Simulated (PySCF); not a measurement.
**C₄H₉FOSSi: a tour of settings**

Aim: see how C₄H₉FOSSi (`COCS[Si@@H]1C[C@H]1F`) answers to the choice of functional, basis, grid and SCF options, and what happens with inputs that are wrong on purpose.

Computed with PySCF 2.14.0, with density-fitted response routines of our own, on a single molecule, in the gas phase or a continuum. Atoms are numbered from 0 throughout.

## (1) The starting structure

17 atoms, charge 0, multiplicity 1; geometry from: GFN2-xTB.

Bonds of the start (Å): C0–O1 1.41, O1–C2 1.40, C2–S3 1.81, S3–Si4 2.15, Si4–C5 1.88, C5–C6 1.53, C6–F7 1.37, C6–Si4 1.90, C0–H8 1.10, C0–H9 1.09, C0–H10 1.09, C2–H11 1.10, C2–H12 1.10, Si4–H13 1.44, C5–H14 1.08, C5–H15 1.08, C6–H16 1.08.

## (2) NMR shieldings: PBE0/pcSseg-1

What the job is given:

```
{"job": {"kind": "nmr", "xc": "PBE0", "basis": "pcSseg-1"}, "charge": 0, "multiplicity": 1}
C      2.383480     0.750733    -0.554738
O      1.212972     0.004820    -0.308850
C      1.417388    -1.364201    -0.124624
S     -0.213338    -2.081872     0.204447
Si    -1.211384    -0.193824    -0.001369
C     -1.586895     0.810550     1.545127
C     -2.768554    -0.043820     1.068540
F     -3.826600     0.686387     0.582715
H      2.873569     0.414836    -1.474651
H      2.068070     1.785980    -0.661402
H      3.085122     0.662954     0.281104
H      2.074675    -1.564725     0.731032
H      1.837248    -1.836167    -1.022367
H     -1.266249     0.348694    -1.338357
H     -1.182965     0.550533     2.513994
H     -1.745847     1.874858     1.450168
H     -3.157692    -0.793708     1.748782
```

Level: GIAO PBE0/pcSseg-1 NMR shielding, non-relativistic, gas phase.

Started as:

```bash
> OMP_NUM_THREADS=1 python probes_run.py task.json out
```

One launch serves the whole session: the jobs run in the order shown.

Output:

```text
coarse grid: 15344 points
cycle   1  E = -1019.7037755610  dE =  1.003e+00  |g| = 6.548e-01  |ddm| = 3.740e+00
cycle   2  E = -1019.6477568598  dE =  5.602e-02  |g| = 8.891e-01  |ddm| = 1.246e+00
cycle   3  E = -1019.7851539170  dE = -1.374e-01  |g| = 7.690e-02  |ddm| = 7.328e-01
cycle   4  E = -1019.7860133920  dE = -8.595e-04  |g| = 3.964e-02  |ddm| = 1.047e-01
cycle   5  E = -1019.7863500168  dE = -3.366e-04  |g| = 9.223e-03  |ddm| = 4.649e-02
cycle   6  E = -1019.7863685650  dE = -1.855e-05  |g| = 3.067e-03  |ddm| = 1.347e-02
cycle   7  E = -1019.7863707988  dE = -2.234e-06  |g| = 4.812e-04  |ddm| = 4.049e-03
final grid: 139664 points
cycle   8  E = -1019.8539819773  dE = -3.202e-05  |g| = 1.224e-02  |ddm| = 2.432e-02
cycle   9  E = -1019.8539511406  dE =  3.084e-05  |g| = 1.756e-02  |ddm| = 2.056e-02
cycle  10  E = -1019.8540122024  dE = -6.106e-05  |g| = 1.312e-03  |ddm| = 1.270e-02
cycle  11  E = -1019.8540125667  dE = -3.643e-07  |g| = 2.835e-04  |ddm| = 1.521e-03
cycle  12  E = -1019.8540125852  dE = -1.844e-08  |g| = 8.952e-05  |ddm| = 3.976e-04
cycle  13  E = -1019.8540125870  dE = -1.848e-09  |g| = 2.595e-05  |ddm| = 1.017e-04
cycle  14  E = -1019.8540125872  dE = -1.394e-10  |g| = 6.159e-06  |ddm| = 2.423e-05
converged SCF energy = -1019.8540125872

GIAO shielding tensors (ppm)
atom      isotropic    diamagn.    paramagn.     s11        s22        s33       span
  0 C      126.322     242.365    -116.043     94.843     98.121    186.002     91.159
  1 O      283.680     404.849    -121.169    208.530    287.345    355.165    146.635
  2 C      117.131     246.242    -129.112     87.432    100.299    163.660     76.227
  3 S      599.339    1058.239    -458.900    370.498    586.394    841.124    470.626
  4 Si     458.162     879.021    -420.859    304.256    403.029    667.200    362.944
  5 C      174.966     257.277     -82.310    150.696    165.230    208.972     58.276
  6 C      107.871     255.339    -147.468     41.120     82.341    200.152    159.033
  7 F      423.404     469.479     -46.075    380.691    413.470    476.050     95.359
  8 H       28.216      28.116       0.101     24.135     25.446     35.067     10.932
  9 H       27.626      29.719      -2.094     23.327     25.512     34.039     10.712
 10 H       28.246      28.570      -0.324     24.280     25.507     34.951     10.671
 11 H       27.451      30.270      -2.818     22.360     26.738     33.256     10.897
 12 H       27.313      29.745      -2.431     22.042     26.909     32.988     10.946
 13 H       27.598      28.824      -1.226     22.253     25.565     34.975     12.722
 14 H       30.770      31.903      -1.133     26.360     27.443     38.508     12.148
 15 H       30.706      31.507      -0.800     26.863     27.365     37.891     11.028
 16 H       26.376      31.000      -4.624     22.036     27.162     29.930      7.894
```

Run time: 31 s. Hardware: 1 thread of Intel Xeon Platinum 8488C, shared host; peak memory 0.82 GiB.

The references, computed at this level on geometries of the same kind, shield at (ppm): ¹H TMS 31.72, ¹³C TMS 186.9, ²⁹Si TMS 349.2, ¹⁹F CFCl3 170.9, ¹⁷O H2O 336.1, ³³S CS2 504. Their shielding less the atom's gives the shift. The references are single molecules in the gas phase, so shifts against H2O, NH3, PH3, H3PO4 or CFCl3 are not on the usual liquid scales and can be off by tens of ppm. Atoms listed in one row are averaged.

```tsv
atoms	environment	σ (ppm)	δ (ppm)	δ scaled to CDCl3
C6	three-membered-ring carbon bearing a halogen	107.9	79.1	75.2
C2	sp3 CH2 bonded to O and S	117.1	69.8	61.8
C0	methyl carbon bonded to O	126.3	60.6	57.2
C5	three-membered-ring carbon	175.0	12.0	9.8
H16	hydrogen on a three-membered-ring carbon bearing a halogen	26.38	5.34	5.14
H12	hydrogen on an sp3 CH2 bonded to O and S	27.31	4.40	4.26
H11	hydrogen on an sp3 CH2 bonded to O and S	27.45	4.27	4.13
H13	hydrogen on a silicon bonded to 2 C, S, in a 3-membered ring	27.60	4.12	–
H8, H9, H10	hydrogen on a methyl carbon bonded to O	28.03	3.69	3.58
H15	hydrogen on a three-membered-ring carbon	30.71	1.01	1.06
H14	hydrogen on a three-membered-ring carbon	30.77	0.95	1.00
O1	ether oxygen	283.7	52.4	–
S3	sulfur bonded to C, Si	599	-96	–
Si4	silicon bonded to 2 C, S, H, in a 3-membered ring	458.2	-109.0	–
F7	fluorine on an sp3 carbon	423.4	-252.5	–
```

The scaled column applies a straight-line fit of computed shieldings to shifts measured in CDCl3, with any fitted terms for Cl, Br or S neighbours; 19F shifts take a fit of their own (root-mean-square error 0.16 ppm for H, 1.9 ppm for C).

Charges from the same density, by scheme (e):

```tsv
atoms	Mulliken	IAO	Hirshfeld	ESP fit
C0	-0.01	-0.21	-0.03	-0.40
O1	-0.57	-0.36	-0.09	-0.12
C2	-0.01	-0.14	0.00	0.16
S3	-0.28	-0.17	-0.09	-0.28
Si4	0.65	0.74	0.27	0.13
C5	-0.48	-0.57	-0.19	-0.42
C6	-0.01	-0.08	-0.05	0.08
F7	-0.33	-0.32	-0.13	-0.23
```

Mayer bond orders: C0–O1 0.89, O1–C2 0.91, C2–S3 0.98, S3–Si4 0.96, Si4–C5 0.92, C5–C6 0.88, C6–F7 0.87, C6–Si4 0.91.

Ring of atoms Si4, C5, C6: NICS(0) -18.8, NICS(1) -6.6, NICS(1)zz -11.0 ppm (means of both faces; NICS(1) differs between them: -5.1 and -8.1). The ring holds saturated atoms, so no π current runs round it: these values come from its σ bonds, any local π bonds and neighbouring rings, and say nothing of aromaticity.

The two faces differ (NICS(1)zz -8.5 and -13.6 ppm, in the same order).

In rings of three or four atoms NICS is ruled by the nearby σ bonds, so it says little on aromaticity.

## (3) Excited states and response: PBE0/def2-SVPD

The job, as its differences from that of step 2:

```diff
@@ -1,2 +1,2 @@
-{"job": {"kind": "nmr", "xc": "PBE0", "basis": "pcSseg-1"}, "charge": 0, "multiplicity": 1}
+{"job": {"kind": "uv", "xc": "PBE0", "basis": "def2-SVPD", "nstates": 6, "ntriplets": 2}, "charge": 0, "multiplicity": 1}
 C      2.383480     0.750733    -0.554738
```

With the program's defaults for keys left out, this is: TDDFT PBE0/def2-SVPD, vertical, gas phase, core orbitals frozen in the response.

Output:

```text
coarse grid: 15344 points
cycle   1  E = -1019.2837798947  dE =  9.388e-01  |g| = 6.030e-01  |ddm| = 5.547e+00
cycle   2  E = -1019.2263973492  dE =  5.738e-02  |g| = 8.378e-01  |ddm| = 1.530e+00
cycle   3  E = -1019.3581873406  dE = -1.318e-01  |g| = 7.853e-02  |ddm| = 8.083e-01
cycle   4  E = -1019.3591415913  dE = -9.543e-04  |g| = 3.838e-02  |ddm| = 1.408e-01
cycle   5  E = -1019.3595027244  dE = -3.611e-04  |g| = 9.691e-03  |ddm| = 6.612e-02
cycle   6  E = -1019.3595245721  dE = -2.185e-05  |g| = 2.935e-03  |ddm| = 1.846e-02
cycle   7  E = -1019.3595269114  dE = -2.339e-06  |g| = 5.827e-04  |ddm| = 5.481e-03
final grid: 139664 points
cycle   8  E = -1019.4841431228  dE = -3.228e-05  |g| = 1.166e-02  |ddm| = 9.652e-02
cycle   9  E = -1019.4841127526  dE =  3.037e-05  |g| = 1.681e-02  |ddm| = 3.039e-02
cycle  10  E = -1019.4841726992  dE = -5.995e-05  |g| = 1.261e-03  |ddm| = 1.803e-02
cycle  11  E = -1019.4841730682  dE = -3.690e-07  |g| = 2.727e-04  |ddm| = 1.955e-03
cycle  12  E = -1019.4841730863  dE = -1.810e-08  |g| = 9.466e-05  |ddm| = 5.267e-04
cycle  13  E = -1019.4841730884  dE = -2.156e-09  |g| = 2.902e-05  |ddm| = 1.604e-04
cycle  14  E = -1019.4841730886  dE = -1.710e-10  |g| = 7.337e-06  |ddm| = 4.387e-05
converged SCF energy = -1019.4841730886

Static polarisability (au): isotropic 101.883, principal 84.461 97.522 123.667

Singlet excitations
state   eV       nm        f      main configurations
  1   5.2420    236.5   0.01915   H->L 0.63, H->L+1 0.18, H-1->L 0.14
  2   5.6233    220.5   0.00241   H-1->L 0.46, H->L+1 0.31, H->L+2 0.11
  3   5.7450    215.8   0.05215   H->L 0.32, H->L+1 0.24, H-1->L 0.22
  4   5.8870    210.6   0.00289   H->L+2 0.56, H->L+1 0.22, H->L+3 0.09
  5   6.1443    201.8   0.00447   H->L+3 0.34, H-1->L+2 0.24, H-1->L+1 0.20
  6   6.2728    197.7   0.01909   H-1->L+1 0.46, H->L+3 0.34

Triplet excitations (Tamm-Dancoff, eV): 4.7518 5.0243
```

It took 46 s on 1 thread of Intel Xeon Platinum 8488C, shared host; peak memory 0.99 GiB.

Frontier orbitals and where they lie:

```tsv
orbital	eV	atoms
HOMO−3	-8.68	O1 56 %, C0 10 %, C2 8 %
HOMO−2	-8.18	C5 27 %, S3 19 %, C6 15 %
HOMO−1	-7.08	S3 49 %, Si4 10 %, C6 10 %
HOMO	-6.45	C6 23 %, Si4 22 %, C5 18 %
LUMO	-0.02	S3 44 %, C2 11 %, Si4 11 %
LUMO+1	0.24	S3 19 %, C0 15 %, Si4 13 %
LUMO+2	0.56	S3 25 %, Si4 22 %, H13 9 %
```

With each of the 6 states as a Gaussian band of 0.4 eV half-width at 1/e, the curve within the window shown has maxima at 216 nm (ε 2,700) L/(mol cm). Beyond the last state computed it falls off for lack of states. The curve at chosen wavelengths:

| nm | ε (L/mol/cm) |
| --- | --- |
| 189 | 534 |
| 192 | 794 |
| 195 | 1074 |
| 198 | 1359 |
| 201 | 1646 |
| 205 | 2033 |
| 208 | 2307 |
| 211 | 2525 |
| 214 | 2649 |
| 217 | 2655 |
| 220 | 2547 |
| 223 | 2353 |
| 226 | 2112 |
| 230 | 1775 |
| 233 | 1537 |
| 236 | 1320 |
| 239 | 1123 |
| 242 | 944 |
| 245 | 779 |
| 248 | 629 |
| 251 | 495 |
| 255 | 346 |
| 258 | 256 |
| 261 | 184 |
| 264 | 129 |
| 267 | 88 |

Further results of this job:

```tsv
property	computed
dipole moment (D)	5.04
polarisability (Å³)	15.10
HOMO–LUMO gap (eV)	6.43
−ε(HOMO) (eV)	6.45
```

## (4) Spin-spin couplings: BP86/ANO-RCC-VDZP

The job, as its differences from that of step 3:

```diff
@@ -1,2 +1,2 @@
-{"job": {"kind": "uv", "xc": "PBE0", "basis": "def2-SVPD", "nstates": 6, "ntriplets": 2}, "charge": 0, "multiplicity": 1}
+{"job": {"kind": "j", "xc": "BP86", "basis": "ANO-RCC-VDZP", "scf": {"max_cycle": 2}}, "charge": 0, "multiplicity": 1}
 C      2.383480     0.750733    -0.554738
```

Level: BP86/ANO-RCC-VDZP indirect spin-spin coupling, non-relativistic, gas phase.

Output:

```text
final grid: 139664 points
cycle   1  E = -1020.2082056702  dE =  9.077e-01  |g| = 7.628e-01  |ddm| = 5.661e+00
cycle   2  E = -1019.8709479267  dE =  3.373e-01  |g| = 1.473e+00  |ddm| = 2.630e+00
SCF not converged, last energy = -1019.8709479267
```

It took 19 s on 1 thread of Intel Xeon Platinum 8488C, shared host; peak memory 0.63 GiB.

Why it failed: The cap of 2 cycles ended the SCF at a gradient of 1.5e+00. The remedy is to raise the cap. Numbers printed on the way are no properties of the molecule.

(Continued in part 2 of 2.)
